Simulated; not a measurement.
# Ga started on a K site and Ga started on a K site in perovskite KNbO3, 40 atoms, charge 0

Wanted: geometry and frontier levels of the defect cell, compared across PBEsol, HSE06 and r²SCAN.

Program: an electronic-structure code, PAW, plane waves. These are calculated values, not measurements.

## Step 1: The starting cell

40 atoms (2 Ga, 6 K, 8 Nb, 24 O); a = 7.973 Å, b = 7.973 Å, c = 7.973 Å, α = 90.00°, β = 90.00°, γ = 90.00°. All atoms were shaken off their sites by about 0.02 Å along each axis. Defect site 1: (0.500, 0.500, 0.500). Defect site 2: (0.000, 0.000, 0.000).

Plan of the steps: (2) PBEsol relaxation at the single k point (¼, ¼, ¼), on 8 threads of Arm Neoverse-N1; (3) HSE06 single point at the single k point (¼, ¼, ¼), on 8 threads of Arm Neoverse-N1; (4) r²SCAN single point at the single k point (¼, ¼, ¼), on 8 threads of Arm Neoverse-N1.

## Step 2: Relaxation of the positions (PBEsol)

The input, in.yaml:

```yaml
crystal:
  lattice:
    - [7.972960, 0.000000, 0.000000]
    - [0.000000, 7.972960, 0.000000]
    - [0.000000, 0.000000, 7.972960]
  atoms:
    - { symbol: Ga, position: [0.000055, 0.003418, 0.005082] }
    - { symbol: Ga, position: [0.497918, 0.499429, 0.502649] }
    - { symbol: K, position: [0.000561, 0.998998, 0.499659] }
    - { symbol: K, position: [0.999399, 0.501977, 0.998389] }
    - { symbol: K, position: [0.000554, 0.495362, 0.498318] }
    - { symbol: K, position: [0.501755, 0.003237, 0.999466] }
    - { symbol: K, position: [0.502085, 0.000916, 0.501181] }
    - { symbol: K, position: [0.504160, 0.496581, 0.000166] }
    - { symbol: Nb, position: [0.249321, 0.257636, 0.250003] }
    - { symbol: Nb, position: [0.250286, 0.245251, 0.748590] }
    - { symbol: Nb, position: [0.250101, 0.749749, 0.248286] }
    - { symbol: Nb, position: [0.248181, 0.750086, 0.750097] }
    - { symbol: Nb, position: [0.750501, 0.252177, 0.253023] }
    - { symbol: Nb, position: [0.747543, 0.250022, 0.748537] }
    - { symbol: Nb, position: [0.746353, 0.752901, 0.248960] }
    - { symbol: Nb, position: [0.750475, 0.751222, 0.753767] }
    - { symbol: O, position: [0.251623, 0.250019, 0.001798] }
    - { symbol: O, position: [0.249795, 0.251941, 0.500586] }
    - { symbol: O, position: [0.251408, 0.748953, 0.998684] }
    - { symbol: O, position: [0.249466, 0.751691, 0.498392] }
    - { symbol: O, position: [0.753148, 0.247520, 0.003433] }
    - { symbol: O, position: [0.748693, 0.244705, 0.496999] }
    - { symbol: O, position: [0.749035, 0.747079, 0.002369] }
    - { symbol: O, position: [0.752073, 0.747416, 0.499930] }
    - { symbol: O, position: [0.998994, 0.249875, 0.251392] }
    - { symbol: O, position: [0.994176, 0.248542, 0.756407] }
    - { symbol: O, position: [0.999139, 0.753481, 0.253957] }
    - { symbol: O, position: [0.001438, 0.750050, 0.745568] }
    - { symbol: O, position: [0.501659, 0.246432, 0.251586] }
    - { symbol: O, position: [0.501553, 0.249218, 0.753691] }
    - { symbol: O, position: [0.504342, 0.748543, 0.252570] }
    - { symbol: O, position: [0.502876, 0.749238, 0.755140] }
    - { symbol: O, position: [0.252774, 0.000419, 0.247521] }
    - { symbol: O, position: [0.253468, 0.997594, 0.747551] }
    - { symbol: O, position: [0.247156, 0.502831, 0.247998] }
    - { symbol: O, position: [0.252416, 0.499220, 0.750222] }
    - { symbol: O, position: [0.750392, 0.000313, 0.254420] }
    - { symbol: O, position: [0.747270, 0.995984, 0.752440] }
    - { symbol: O, position: [0.752854, 0.500848, 0.249169] }
    - { symbol: O, position: [0.748024, 0.498705, 0.751092] }
  symmetry: { detect: false }
kpoints:
  mp_grid: { grid: [1, 1, 1], shift: [0.25, 0.25, 0.25] }
hamiltonian:
  xc: pbesol
scf:
  occupations: { method: fermi_dirac, width: 0.01 }
relax:
  f_tol: 0.03
  max_steps: 80
  escape_saddle: false
  adjacent_minimum: "off"
output:
  forces: true
  eigenvalues: true
  populations: true
```

Command:

```sh
$ dft run in.yaml --threads 8 --pin off --max-ram 13300MiB --runs-dir r --events-out ev --progress --plain
```

Output:

```text
Pseudopotentials: kind: paw
Functional definition: PBEsol
  exchange = pbesol_x
  correlation = pbesol_c
Crystal: 40 atoms, lattice volume = 506.826 Å³
Basis set: ecut = 420 eV, 9843 PW (Γ), exchange–correlation on 108×108×108 points (8 copies of the dense FFT grid, shifted against one another)
Bands: 204, of which v1, the nominal top of the filled ones, is band 164 counted from 1 (163 counted from 0)
Symmetry: 1 space group operations
k-points: 1
Non-local potential: Ga, projectors of the file, l = 0: 2, l = 1: 2, l = 2: 3, l = 3: 1
Non-local potential: K, projectors of the file, l = 0: 3, l = 1: 2, l = 2: 2
Non-local potential: Nb, projectors of the file, l = 0: 3, l = 1: 2, l = 2: 2, l = 3: 1
Non-local potential: O, projectors of the file, l = 0: 2, l = 1: 2, l = 2: 1
PAW form: soft (Blöchl's): semilocal exchange-correlation on the pseudo side does not see the compensation charge
PAW frozen core: Ga, regenerated for the run's functional, and the local potential with it (the file was generated under x = pbe(κ = 0.804, μ = 0.2195149727645171), c = pbe(β = 0.06672455060314922))
PAW frozen core: K, regenerated for the run's functional, and the local potential with it (the file was generated under x = pbe(κ = 0.804, μ = 0.2195149727645171), c = pbe(β = 0.06672455060314922))
PAW frozen core: Nb, regenerated for the run's functional, and the local potential with it (the file was generated under x = pbe(κ = 0.804, μ = 0.2195149727645171), c = pbe(β = 0.06672455060314922))
PAW frozen core: O, regenerated for the run's functional, and the local potential with it (the file was generated under x = pbe(κ = 0.804, μ = 0.2195149727645171), c = pbe(β = 0.06672455060314922))
PAW one-centre angular grid: Ga, 590 points (default); XC on 64 Gauss nodes
PAW one-centre angular grid: K, 110 points (default); XC on 64 Gauss nodes
PAW one-centre angular grid: Nb, 590 points (default); XC on 64 Gauss nodes
PAW one-centre angular grid: O, 110 points (default); XC on 64 Gauss nodes
Initial density: superposition of atomic densities (neutral atoms: chi_scale 0, normalization atom), corrected by the library's trained network
Initial wavefunctions: pseudopotential atomic-orbital guess
Functional: x = pbesol(κ = 0.804, μ = 0.12345679012345678), c = pbesol(β = 0.046)
SCF iter   1: F=—  HF=-66043.413923 eV  |F-HF|=—  |Δ(HF+E_count)|=         —  Δρ=1.72e-2  dr2=1.36e0  ethr=1.77e-3  ⟨swp⟩=6.0  Hψ=846  notcnv=0  defer=2
preconditioner: auto → Resta (q_TF=auto, 2.537 Å⁻¹)  ε∞=5.7  [insulator: Δε(μ)=1.878 eV  Ē_g=12.066 eV  σ=0.010 eV  W_gap=1.00  n_scr=146 (ndim 8)  ℏωp=26.2 eV  f_vac=0.012  D(μ)=0.00/eV (n_scr^D=0)  ε∞_Penn≈5.7]
SCF iter   2: F=—  HF=-66043.127075 eV  |F-HF|=—  |Δ(HF+E_count)|=   2.87e-1  Δρ=6.12e-3  dr2=2.31e-1  ethr=4.16e-4  ⟨swp⟩=2.0  Hψ=309  notcnv=0  defer=34
SCF iter   3: F=—  HF=-66043.084070 eV  |F-HF|=—  |Δ(HF+E_count)|=   4.30e-2  Δρ=2.36e-3  dr2=5.25e-2  ethr=7.05e-5  ⟨swp⟩=2.0  Hψ=250  notcnv=0  defer=34
SCF iter   4: F=—  HF=-66043.066903 eV  |F-HF|=—  |Δ(HF+E_count)|=   1.72e-2  Δρ=7.31e-4  dr2=4.19e-3  ethr=1.60e-5  ⟨swp⟩=2.0  Hψ=250  notcnv=0  defer=34
SCF iter   5: F=—  HF=-66043.070024 eV  |F-HF|=—  |Δ(HF+E_count)|=   3.12e-3  Δρ=7.30e-4  dr2=2.64e-3  ethr=1.28e-6  ⟨swp⟩=2.0  Hψ=301  notcnv=0  defer=34
SCF iter   6: F=—  HF=-66043.069518 eV  |F-HF|=—  |Δ(HF+E_count)|=   5.06e-4  Δρ=1.03e-4  dr2=3.94e-5  ethr=8.05e-7  ⟨swp⟩=2.0  Hψ=282  notcnv=0  defer=34
SCF iter   7: F=-66043.069520 eV  HF=-66043.069531 eV  |F-HF|=1.12e-5  |Δ(HF+E_count)|=   1.32e-5  Δρ=5.72e-5  dr2=1.51e-5  ethr=6.86e-9  ⟨swp⟩=10.0  Hψ=905  notcnv=0
SCF 1 converged in 7 iterations: F = -66043.069520 eV  dr2 = 1.51e-5
relax step   1: F+E_penalty+E_count = -66043.06951956 eV  Δ(F+E_penalty+E_count) = +0.000e0 eV  max|allowed force component| = 1.316e0 eV/Å  Δτ_max = 0.0000 Å  (7 SCF iters, dr2 threshold 2.25e-5 eV, accepted)
Initial density: handed on by an earlier stage of this run
Initial wavefunctions: those handed on with the density
iter 1 solved again at ethr=1.81e-4 eV; its pass at ethr=3.10e-3 eV (dr2=5.95e-1 eV) is discarded
SCF iter   1: F=—  HF=-66043.373501 eV  |F-HF|=—  |Δ(HF+E_count)|=         —  Δρ=9.44e-3  dr2=5.97e-1  ethr=1.81e-4  ⟨swp⟩=1.0  Hψ=611  notcnv=0  defer=34
preconditioner: auto → Resta (q_TF=auto, 2.537 Å⁻¹)  ε∞=5.6  [insulator: Δε(μ)=1.684 eV  Ē_g=12.143 eV  σ=0.010 eV  W_gap=1.00  n_scr=146 (ndim 8)  ℏωp=26.2 eV  f_vac=0.010  D(μ)=0.00/eV (n_scr^D=0)  ε∞_Penn≈5.6]
SCF iter   2: F=—  HF=-66043.240529 eV  |F-HF|=—  |Δ(HF+E_count)|=   1.33e-1  Δρ=4.44e-3  dr2=1.13e-1  ethr=1.81e-4  ⟨swp⟩=2.0  Hψ=268  notcnv=0  defer=34
SCF iter   3: F=—  HF=-66043.213820 eV  |F-HF|=—  |Δ(HF+E_count)|=   2.67e-2  Δρ=2.61e-3  dr2=4.02e-2  ethr=3.44e-5  ⟨swp⟩=2.0  Hψ=289  notcnv=0  defer=34
SCF iter   4: F=—  HF=-66043.210572 eV  |F-HF|=—  |Δ(HF+E_count)|=   3.25e-3  Δρ=7.12e-4  dr2=3.14e-3  ethr=1.23e-5  ⟨swp⟩=2.0  Hψ=298  notcnv=0  defer=34
SCF iter   5: F=—  HF=-66043.210089 eV  |F-HF|=—  |Δ(HF+E_count)|=   4.83e-4  Δρ=1.36e-4  dr2=1.15e-4  ethr=9.58e-7  ⟨swp⟩=2.0  Hψ=298  notcnv=0  defer=34
SCF iter   6: F=-66043.210136 eV  HF=-66043.210135 eV  |F-HF|=1.13e-6  |Δ(HF+E_count)|=   4.64e-5  Δρ=4.66e-5  dr2=1.04e-5  ethr=3.05e-8  ⟨swp⟩=10.0  Hψ=902  notcnv=0
SCF 2 converged in 6 iterations: F = -66043.210136 eV  dr2 = 1.04e-5
relax step   2: F+E_penalty+E_count = -66043.21013634 eV  Δ(F+E_penalty+E_count) = -1.406e-1 eV  max|allowed force component| = 4.842e-1 eV/Å  Δτ_max = 0.1585 Å  (6 SCF iters, dr2 threshold 1.00e-4 eV, accepted)
SCF iter   1: F=—  HF=-66043.490272 eV  |F-HF|=—  |Δ(HF+E_count)|=         —  Δρ=1.12e-2  dr2=6.34e-1  ethr=2.52e-3  ⟨swp⟩=4.0  Hψ=429  notcnv=0  defer=34
preconditioner: auto → Resta (q_TF=auto, 2.537 Å⁻¹)  ε∞=5.6  [insulator: Δε(μ)=1.742 eV  Ē_g=12.190 eV  σ=0.010 eV  W_gap=1.00  n_scr=146 (ndim 8)  ℏωp=26.2 eV  f_vac=0.010  D(μ)=0.00/eV (n_scr^D=0)  ε∞_Penn≈5.6]
SCF iter   2: F=—  HF=-66043.357879 eV  |F-HF|=—  |Δ(HF+E_count)|=   1.32e-1  Δρ=5.40e-3  dr2=1.55e-1  ethr=1.93e-4  ⟨swp⟩=2.0  Hψ=339  notcnv=0  defer=34
[... from here the SCF cycle lines were not kept, up to the last twenty ...]
relax step   3: F+E_penalty+E_count = -66043.32319819 eV  Δ(F+E_penalty+E_count) = -1.131e-1 eV  max|allowed force component| = 3.849e-1 eV/Å  Δτ_max = 0.2000 Å  (6 SCF iters, dr2 threshold 1.47e-5 eV, accepted)
[... from here on, the SCF cycles and remarks between the steps are left out ...]
relax step   4: F+E_penalty+E_count = -66043.33753970 eV  Δ(F+E_penalty+E_count) = -1.434e-2 eV  max|allowed force component| = 3.064e-1 eV/Å  Δτ_max = 0.2000 Å  (7 SCF iters, dr2 threshold 2.00e-5 eV, accepted)
relax step   5: F+E_penalty+E_count = -66043.37653578 eV  Δ(F+E_penalty+E_count) = -3.900e-2 eV  max|allowed force component| = 2.243e-1 eV/Å  Δτ_max = 0.0730 Å  (6 SCF iters, dr2 threshold 5.93e-5 eV, accepted)
relax step   6: F+E_penalty+E_count = -66043.13487030 eV  Δ(F+E_penalty+E_count) = +2.417e-1 eV  max|allowed force component| = 1.391e0 eV/Å  Δτ_max = 0.1998 Å  (6 SCF iters, dr2 threshold 2.70e-5 eV, rejected (line search))
relax step   7: F+E_penalty+E_count = -66043.41035679 eV  Δ(F+E_penalty+E_count) = -3.382e-2 eV  max|allowed force component| = 1.579e-1 eV/Å  Δτ_max = 0.0999 Å  (8 SCF iters, accepted)
relax step   8: F+E_penalty+E_count = -66043.42586336 eV  Δ(F+E_penalty+E_count) = -1.551e-2 eV  max|allowed force component| = 8.580e-2 eV/Å  Δτ_max = 0.0730 Å  (6 SCF iters, dr2 threshold 1.24e-5 eV, accepted)
relax step   9: F+E_penalty+E_count = -66043.45497850 eV  Δ(F+E_penalty+E_count) = -2.912e-2 eV  max|allowed force component| = 1.482e-1 eV/Å  Δτ_max = 0.1500 Å  (7 SCF iters, dr2 threshold 2.17e-6 eV, accepted)
relax step  10: F+E_penalty+E_count = -66043.43244096 eV  Δ(F+E_penalty+E_count) = +2.254e-2 eV  max|allowed force component| = 8.146e-1 eV/Å  Δτ_max = 0.1050 Å  (6 SCF iters, dr2 threshold 6.49e-6 eV, rejected (line search))
relax step  11: F+E_penalty+E_count = -66043.49155056 eV  Δ(F+E_penalty+E_count) = -3.657e-2 eV  max|allowed force component| = 1.482e-1 eV/Å  Δτ_max = 0.0525 Å  (7 SCF iters, accepted)
relax step  12: F+E_penalty+E_count = -66043.40858439 eV  Δ(F+E_penalty+E_count) = +8.297e-2 eV  max|allowed force component| = 9.404e-1 eV/Å  Δτ_max = 0.0970 Å  (6 SCF iters, dr2 threshold 2.20e-5 eV, rejected (line search))
relax step  13: F+E_penalty+E_count = -66043.52153587 eV  Δ(F+E_penalty+E_count) = -2.999e-2 eV  max|allowed force component| = 1.386e-1 eV/Å  Δτ_max = 0.0485 Å  (8 SCF iters, accepted)
relax step  14: F+E_penalty+E_count = -66043.54897989 eV  Δ(F+E_penalty+E_count) = -2.744e-2 eV  max|allowed force component| = 2.757e-1 eV/Å  Δτ_max = 0.0486 Å  (6 SCF iters, dr2 threshold 1.68e-5 eV, accepted)
relax step  15: F+E_penalty+E_count = -66043.60655227 eV  Δ(F+E_penalty+E_count) = -5.757e-2 eV  max|allowed force component| = 5.617e-1 eV/Å  Δτ_max = 0.0741 Å  (6 SCF iters, dr2 threshold 6.65e-5 eV, accepted)
relax step  16: F+E_penalty+E_count = -66043.66852442 eV  Δ(F+E_penalty+E_count) = -6.197e-2 eV  max|allowed force component| = 7.872e-2 eV/Å  Δτ_max = 0.0799 Å  (6 SCF iters, dr2 threshold 1.00e-4 eV, accepted)
SCF iter   1: F=—  HF=-66043.668673 eV  |F-HF|=—  |Δ(HF+E_count)|=         —  Δρ=9.65e-4  dr2=2.77e-3  ethr=1.73e-5  ⟨swp⟩=3.0  Hψ=381  notcnv=0  defer=34
preconditioner: auto → Resta (q_TF=auto, 2.537 Å⁻¹)  ε∞=5.5  [insulator: Δε(μ)=1.968 eV  Ē_g=12.322 eV  σ=0.010 eV  W_gap=1.00  n_scr=146 (ndim 8)  ℏωp=26.2 eV  f_vac=0.009  D(μ)=0.00/eV (n_scr^D=0)  ε∞_Penn≈5.5]
SCF iter   2: F=—  HF=-66043.668278 eV  |F-HF|=—  |Δ(HF+E_count)|=   3.95e-4  Δρ=4.97e-4  dr2=7.63e-4  ethr=8.43e-7  ⟨swp⟩=1.0  Hψ=235  notcnv=0  defer=34
SCF iter   3: F=—  HF=-66043.668176 eV  |F-HF|=—  |Δ(HF+E_count)|=   1.02e-4  Δρ=6.15e-5  dr2=1.84e-5  ethr=2.33e-7  ⟨swp⟩=2.0  Hψ=272  notcnv=0  defer=34
SCF iter   4: F=—  HF=-66043.670927 eV  |F-HF|=—  |Δ(HF+E_count)|=   2.75e-3  Δρ=2.30e-5  dr2=1.78e-6  ethr=5.61e-9  ⟨swp⟩=2.0  Hψ=334  notcnv=0  defer=34
SCF iter   5: F=—  HF=-66043.670926 eV  |F-HF|=—  |Δ(HF+E_count)|=   1.03e-6  Δρ=9.86e-6  dr2=4.17e-7  ethr=5.44e-10  ⟨swp⟩=2.0  Hψ=272  notcnv=0  defer=34
SCF iter   6: F=-66043.670926 eV  HF=-66043.670926 eV  |F-HF|=5.95e-9  |Δ(HF+E_count)|=   1.29e-7  Δρ=3.01e-6  dr2=6.10e-8  ethr=3.05e-11  ⟨swp⟩=10.0  Hψ=897  notcnv=0
SCF 17 converged in 6 iterations: F = -66043.670926 eV  dr2 = 6.10e-8
relax step  17: F+E_penalty+E_count = -66043.67092557 eV  Δ(F+E_penalty+E_count) = -2.401e-3 eV  max|allowed force component| = 1.906e-2 eV/Å  Δτ_max = 0.0122 Å  (6 SCF iters, accepted)
SCF converged after 6 iterations
Free energy (F): -66043.670926 eV
Harris-Foulkes:  -66043.670926 eV  (|F-HF|=5.95e-9)
Internal energy: -66043.670926 eV  (E = F + TS)
E sigma→0 (E₀):  -66043.670926 eV
Fermi energy:    10.204149 eV
--- Per-component energies (eV) ---
  E_band       = -1710.886428
  E_kinetic    = 9110.967597
  E_local      = -21677.274237  (includes V_loc(G=0)·N_el)
  E_nonlocal   = 3009.391261
  E_hartree    = 7789.998907
  E_xc         = -4093.402598
  E_vxc        = -5055.215978  (∫ρ·V_xc dr)
  E_paw        = -36236.151611  (= ΣΔE_a)
  E_vpaw       = -2678.813053  (= ΣTr[D̂ρ^β])
  E_aug_tail   = 0.058536  (compensation charges beyond the density's cutoff)
  E_ewald      = -23951.988627
  E_core_change = 4.729848  (= ΣΔE_core)
  E_smearing   = -0.000000  (= −TS)
  E_closure    = -0.000000  (closes the sum)
  Σ components = -66043.670926   (vs F -66043.670926, Δ=0.00e0)
--- Forces (eV/Å), atoms counted from 1 ---
  atom   1  Ga    -0.00610589    -0.00753839     0.00134966
  atom   2  Ga    -0.00207747    -0.00391635    -0.00814878
  atom   3  K      0.00117981     0.00265712     0.00141531
  atom   4  K      0.00072189     0.00070530     0.00404347
  atom   5  K      0.00029123     0.00351303     0.00435433
  atom   6  K      0.00123512     0.00070746    -0.00023562
  atom   7  K      0.00315969     0.00242986    -0.00017831
  atom   8  K      0.00292286    -0.00079879    -0.00026549
  atom   9  Nb    -0.01906211     0.01665098    -0.00094046
  atom  10  Nb    -0.01494923     0.01098712    -0.00067602
  atom  11  Nb    -0.00783464     0.01165601     0.00307178
  atom  12  Nb    -0.00221693     0.00075407     0.00609936
  atom  13  Nb     0.00745309     0.00190940    -0.00864868
  atom  14  Nb     0.00897136     0.00632986    -0.01364706
  atom  15  Nb     0.01618629    -0.00736591    -0.00528519
  atom  16  Nb     0.01303789    -0.00801233     0.00077279
  atom  17  O      0.00653637    -0.00677222    -0.00372633
  atom  18  O      0.00655206    -0.00267410    -0.00245461
  atom  19  O      0.00123249    -0.00215601    -0.00149445
  atom  20  O     -0.00097822    -0.00197237    -0.00090382
  atom  21  O     -0.00082814    -0.00223185     0.00838411
  atom  22  O      0.00316789    -0.00042320     0.00917383
  atom  23  O     -0.01156692    -0.00545053     0.00413407
  atom  24  O     -0.00125634     0.00588145    -0.00555973
  atom  25  O     -0.01027382    -0.00112516     0.00629406
  atom  26  O      0.00246183    -0.00248083     0.00716828
  atom  27  O     -0.00627080     0.00381957     0.00110444
  atom  28  O     -0.00804401     0.00129646    -0.00269250
  atom  29  O      0.00780173    -0.01067682    -0.00254348
  atom  30  O      0.00308719    -0.00307534     0.00335105
  atom  31  O      0.00752719    -0.00173650    -0.00168150
  atom  32  O      0.00069839     0.00055250    -0.00090480
  atom  33  O      0.00446594    -0.00725165    -0.00197807
  atom  34  O      0.00525612    -0.00039102    -0.00533669
  atom  35  O      0.00157037    -0.00960148    -0.00047568
  atom  36  O      0.00435994     0.00205055    -0.00311628
  atom  37  O     -0.00739348     0.01083042     0.00336326
  atom  38  O     -0.00114161    -0.00159521     0.00141312
  atom  39  O     -0.00360248     0.00485878     0.00501852
  atom  40  O     -0.00626275    -0.00028460     0.00043229
  max |Σ_I F_I| component: 5.93e-5 eV/Å
--- Band table (eV) ---
  k-point 0: bands = [... 152 lower levels ..., "7.2448", "7.2781", "7.2785", "7.3633", "7.9410", "7.9415", "8.0059", "8.0064", "8.0355", "8.1272", "8.8687", "9.2245", "11.1905", "11.1918", "11.2214", "11.2243", "11.2878", "11.3331", "12.3912", "12.3929", "12.4085", "12.4092", "12.4156", "12.4409", ... 28 higher levels ...]
--- Relaxed structure (17 steps of the walk, 14 accepted, 0 SCFs on fresh bases) ---
  F+E_penalty+E_count = -66043.67092557 eV   max|allowed force component| = 1.906e-2 eV/Å
  atoms:
    - { symbol: Ga, position: [-0.02208563998361571, -0.02286017366352766, -0.022042607976457976] }
    - { symbol: Ga, position: [0.4776180727728044, 0.4769045971355094, 0.4785388817838798] }
[... 2 atoms left out ...]
    - { symbol: K, position: [-0.003117944719559627, 0.49691699160859515, 0.49790400239174676] }
[... 3 atoms left out ...]
    - { symbol: Nb, position: [0.24062306639664383, 0.23969096973951295, 0.24088848295481755] }
[... 7 atoms left out ...]
    - { symbol: O, position: [0.2577646920211393, 0.25740183800714056, 0.005344742537653999] }
    - { symbol: O, position: [0.2582395624060188, 0.25774621354292065, 0.5056477470023956] }
[... 6 atoms left out ...]
    - { symbol: O, position: [1.0050339396735537, 0.25724797456329146, 0.2580639861001554] }
[... 3 atoms left out ...]
    - { symbol: O, position: [0.5051713021268348, 0.2579173585628663, 0.2587720822020722] }
[... 3 atoms left out ...]
    - { symbol: O, position: [0.25783105157436903, 0.004369814636546432, 0.2582828168011869] }
[... 1 atom left out ...]
    - { symbol: O, position: [0.25838129027602896, 0.504656388787829, 0.25881451803502137] }
[... 5 atoms left out; the next input holds them all, rounded ...]
--- Löwdin populations: 40 sites ---
  site symbol       q [e]
     0     Ga     12.7101
     1     Ga     12.7101
     2      K      8.2017
     3      K      8.2017
     4      K      8.2017
     5      K      8.2017
     6      K      8.2017
     7      K      8.2017
     8     Nb     11.5508
     9     Nb     11.5499
    10     Nb     11.5503
    11     Nb     11.5501
    12     Nb     11.5494
    13     Nb     11.5496
    14     Nb     11.5497
    15     Nb     11.5506
    16      O      6.6420
    17      O      6.6453
    18      O      6.6380
    19      O      6.6380
    20      O      6.6382
    21      O      6.6384
    22      O      6.6451
    23      O      6.6417
    24      O      6.6421
    25      O      6.6381
    26      O      6.6381
    27      O      6.6448
    28      O      6.6451
    29      O      6.6378
    30      O      6.6379
    31      O      6.6417
    32      O      6.6413
    33      O      6.6376
    34      O      6.6444
    35      O      6.6378
    36      O      6.6380
    37      O      6.6448
    38      O      6.6381
    39      O      6.6419
  spilling = 0.004855 (of n_electrons = 328.000000)
```

It took 1.9 min on 8 threads of Arm Neoverse-N1, shared host; peak memory 0.96 GiB.

The walk:

| accepted step | energy change (eV) | largest force component (eV/Å) | SCF cycles |
| --- | --- | --- | --- |
| 1 | 0.000 | 1.316 | 7 |
| 2 | -0.141 | 0.484 | 6 |
| 3 | -0.254 | 0.385 | 6 |
| 4 | -0.268 | 0.306 | 7 |
| 5 | -0.307 | 0.224 | 6 |
| 6 | -0.341 | 0.158 | 8 |
| 7 | -0.356 | 0.086 | 6 |
| 8 | -0.385 | 0.148 | 7 |
| 9 | -0.422 | 0.148 | 7 |
| 10 | -0.452 | 0.139 | 8 |
| 11 | -0.479 | 0.276 | 6 |
| 12 | -0.537 | 0.562 | 6 |
| 13 | -0.599 | 0.079 | 6 |
| 14 | -0.601 | 0.019 | 6 |

Largest shifts, less the median shift:

| atom | shift (Å) | dx | dy | dz |
| --- | --- | --- | --- | --- |
| Ga1 | 0.384 | -0.193 | -0.237 | -0.232 |
| Ga2 | 0.343 | -0.179 | -0.207 | -0.208 |
| Nb9 | 0.210 | -0.086 | -0.170 | -0.089 |
| Nb16 | 0.193 | -0.097 | -0.118 | -0.118 |
| Nb13 | 0.172 | -0.066 | -0.119 | -0.106 |
| Nb15 | 0.146 | -0.058 | -0.124 | -0.050 |
| Nb12 | 0.141 | -0.048 | -0.103 | -0.083 |
| Nb11 | 0.135 | -0.087 | -0.077 | -0.069 |

The shell about the placed atom Ga2 (Å):

| atom | before (Å) | after (Å) | own shift (Å) |
| --- | --- | --- | --- |
| O18 | 2.794 | 2.482 | 0.091 |
| O29 | 2.842 | 2.483 | 0.112 |
| O35 | 2.850 | 2.485 | 0.125 |
| O30 | 2.826 | 2.853 | 0.041 |
| O22 | 2.850 | 2.856 | 0.105 |
| O36 | 2.780 | 2.857 | 0.062 |
| O20 | 2.823 | 2.859 | 0.068 |
| O31 | 2.815 | 2.863 | 0.054 |

Top filled level 9.225 eV, lowest empty level 11.190 eV: 1.97 eV apart at the single k point (¼, ¼, ¼).

[end of part 1 of 3]
